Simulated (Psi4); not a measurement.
**GeH3 (SMILES [GeH3]): UTPSSh/def2-TZVPP**

What is the energy change on altering one bond length of GeH3 at UTPSSh/def2-TZVPP? 

The calculation is run with Psi4 1.11.

## 1. Starting point

GeH3 has 4 atoms, charge 0, and is taken as a doublet. SMILES: `[GeH3]`. The shape is that of a PBE0-D4/def2-TZVP optimisation.

Bond lengths: Ge1–H2 1.539 Å, Ge1–H3 1.539 Å, Ge1–H4 1.539 Å. Angles: H2–Ge1–H3 111.1°, H2–Ge1–H4 111.1°, H3–Ge1–H4 111.1°.

## 2. Energy and forces at UTPSSh/def2-TZVPP

calc.dat

```
memory 2.2 GB

molecule {
  0 2
  Ge     0.214600    -0.125900    -0.249400
  H      1.055000     0.109600     1.018300
  H     -0.882800    -1.175900    -0.000100
  H     -0.386800     1.192200    -0.768800
  symmetry c1
  no_reorient
  no_com
}

set basis def2-TZVPP
set reference uks
set puream true
set e_convergence 1e-09
set d_convergence 1e-08
set scf_type pk
set dft_radial_points 99
set dft_spherical_points 590
set maxiter 100

result = gradient("tpssh")
```

Command:

```console
psi4 -i calc.dat -o calc.out -n 1
```

calc.out:

```text
[...]
  Running in c1 symmetry.
[...]
  Nuclear repulsion =   33.632092845179443
[...]
  Multiplicity = 2
[...]
  Nalpha       = 18
  Nbeta        = 17
[...]
    Number of basis functions: 90
[...]
   @UKS iter   1: -2077.02129440868111   -1.49751e+00   3.51601e-02 ADIIS/DIIS
[...]
   @UKS iter  12: -2078.71821371976330   -2.27374e-12   3.51118e-09 DIIS
[...]
   @S^2 Observed:                7.522030653E-01
[...]
    Orbital Energies [Eh]
    ---------------------
    Alpha Occupied:
       1A   -398.466644     2A    -49.580873     3A    -44.074340
       4A    -44.072015     5A    -44.072015     6A     -6.150268
       7A     -4.319667     8A     -4.314281     9A     -4.314281
      10A     -1.152747    11A     -1.151811    12A     -1.151811
      13A     -1.147916    14A     -1.147915    15A     -0.539642
      16A     -0.341872    17A     -0.341870    18A     -0.211644
    Alpha Virtual:
      19A      0.019870    20A      0.036613    21A      0.036615
      22A      0.140415    23A      0.164086    24A      0.164087
      25A      0.194119    26A      0.194119    27A      0.281121
[...]
  @UKS Final Energy: -2078.71821371976330
   => Energetics <=
    Nuclear Repulsion Energy =             33.6320928451794430
    One-Electron Energy =               -2962.9354304933472122
    Two-Electron Energy =                 922.8202205468408010
    DFT Exchange-Correlation Energy =     -72.2350966184364296
    Empirical Dispersion Energy =           0.0000000000000000
    VV10 Nonlocal Energy =                  0.0000000000000000
    Total Energy =                      -2078.7182137197632983
  UHF NO Occupations:
  HONO-2 :   16  A 1.9997943
  HONO-1 :   17  A 1.9993496
[...]
 Multipole Moments:
 ------------------------------------------------------------------------------------
     Multipole            Electronic (a.u.)      Nuclear  (a.u.)        Total (a.u.)
 ------------------------------------------------------------------------------------
 L = 1.  Multiply by 2.5417464519 to convert [e a0] to [Debye]
 Dipole X            :        -12.5615265           12.5715920            0.0100655
 Dipole Y            :          7.3695261           -7.3754121           -0.0058860
 Dipole Z            :         14.5985519          -14.6102286           -0.0116766
 Magnitude           :                                                    0.0165017
[...]
  -Total Gradient:
     Atom            X                  Y                   Z
    ------   -----------------  -----------------  -----------------
       1       -0.000525861947     0.000320533845     0.000624200779
       2        0.000557815545    -0.000081837775     0.000105737451
       3       -0.000103640105    -0.000524636895    -0.000233993793
       4        0.000071885618     0.000285994753    -0.000496073368
[...]
```

It took 28 s on 1 thread of Intel Xeon 6975P-C (Granite Rapids), shared host; peak memory 1 GiB.

## 3. The distorted shape at the same level

job.inp

```
memory 2200 mb

molecule m {
  0 2
  Ge
  H 1 1.539089
  H 1 1.539135 2 111.11836
  H 1 1.77 2 111.11763 3 124.27886
  units angstrom
  symmetry c1
}

set globals {
  basis def2-TZVPP
  reference uks
  puream true
  e_convergence 1e-09
  d_convergence 1e-08
  scf_type pk
  dft_radial_points 99
  dft_spherical_points 590
  maxiter 100
}

energy_value, wavefunction = gradient('tpssh', return_wfn=True)
```

Command:

```console
psi4 -i job.inp -o job.out -n 1
```

job.out, shortened:

```text
[...]
  Running in c1 symmetry.
[...]
  Nuclear repulsion =   32.167329184550184
[...]
  Multiplicity = 2
[...]
  Nalpha       = 18
  Nbeta        = 17
[...]
    Number of basis functions: 90
[...]
   @UKS iter   1: -2076.96925372798933   -1.53389e+00   3.52449e-02 ADIIS/DIIS
[...]
   @UKS iter  13: -2078.70641784541476   -6.36646e-12   3.66080e-09 DIIS
[...]
   @S^2 Observed:                7.520737253E-01
[...]
  @UKS Final Energy: -2078.70641784541476
   => Energetics <=
    Nuclear Repulsion Energy =             32.1673291845501836
    One-Electron Energy =               -2959.8516302384027767
    Two-Electron Energy =                 921.1738480282801902
    DFT Exchange-Correlation Energy =     -72.1959648198420751
    Empirical Dispersion Energy =           0.0000000000000000
    VV10 Nonlocal Energy =                  0.0000000000000000
    Total Energy =                      -2078.7064178454147623
  UHF NO Occupations:
  HONO-2 :   16  A 1.9998149
  HONO-1 :   17  A 1.9993700
[...]
 Multipole Moments:
 ------------------------------------------------------------------------------------
     Multipole            Electronic (a.u.)      Nuclear  (a.u.)        Total (a.u.)
 ------------------------------------------------------------------------------------
 L = 1.  Multiply by 2.5417464519 to convert [e a0] to [Debye]
 Dipole X            :         -1.5180694            1.3962870           -0.1217824
 Dipole Y            :         -0.4364776            0.5176553            0.0811777
 Dipole Z            :         -0.2992739            0.3549643            0.0556904
 Magnitude           :                                                    0.1565956
[...]
  -Total Gradient:
     Atom            X                  Y                   Z
    ------   -----------------  -----------------  -----------------
       1       -0.030668446938     0.025389786066     0.017424762438
       2       -0.001683071519    -0.000018531762    -0.000437115167
       3       -0.001683571261    -0.000400442083     0.000135174607
       4        0.034035799893    -0.024970955842    -0.017122919552
[...]
```

Run time: 29 s. Hardware: 1 thread of Intel Xeon 6975P-C (Granite Rapids), shared host; peak memory 0.99 GiB.

## 4. Summary of results

At UTPSSh/def2-TZVPP:

```
                                                          quantity           value
                                         first shape: total energy  -2078.71821 Eh
                                        first shape: dipole moment          0.04 D
                   first shape: HOMO energy (highest over α and β)        -5.76 eV
                    first shape: LUMO energy (lowest over α and β)        -3.30 eV
                                                 first shape: ⟨S²⟩           0.752
                             first shape: largest force on an atom      0.045 eV/Å
                                     distorted shape: total energy  -2078.70642 Eh
                                    distorted shape: dipole moment          0.40 D
               distorted shape: HOMO energy (highest over α and β)        -5.84 eV
                distorted shape: LUMO energy (lowest over α and β)        -3.41 eV
                                             distorted shape: ⟨S²⟩           0.752
                         distorted shape: largest force on an atom      2.342 eV/Å
energy change with the Ge1–H4 bond stretched from 1.539 to 1.770 Å        0.321 eV
```

What this shows: With the Ge1–H4 bond stretched from 1.539 to 1.770 Å the energy rises by 0.32 eV (31.0 kJ/mol). The first shape isn't relaxed at this level, so the change isn't measured from a minimum.
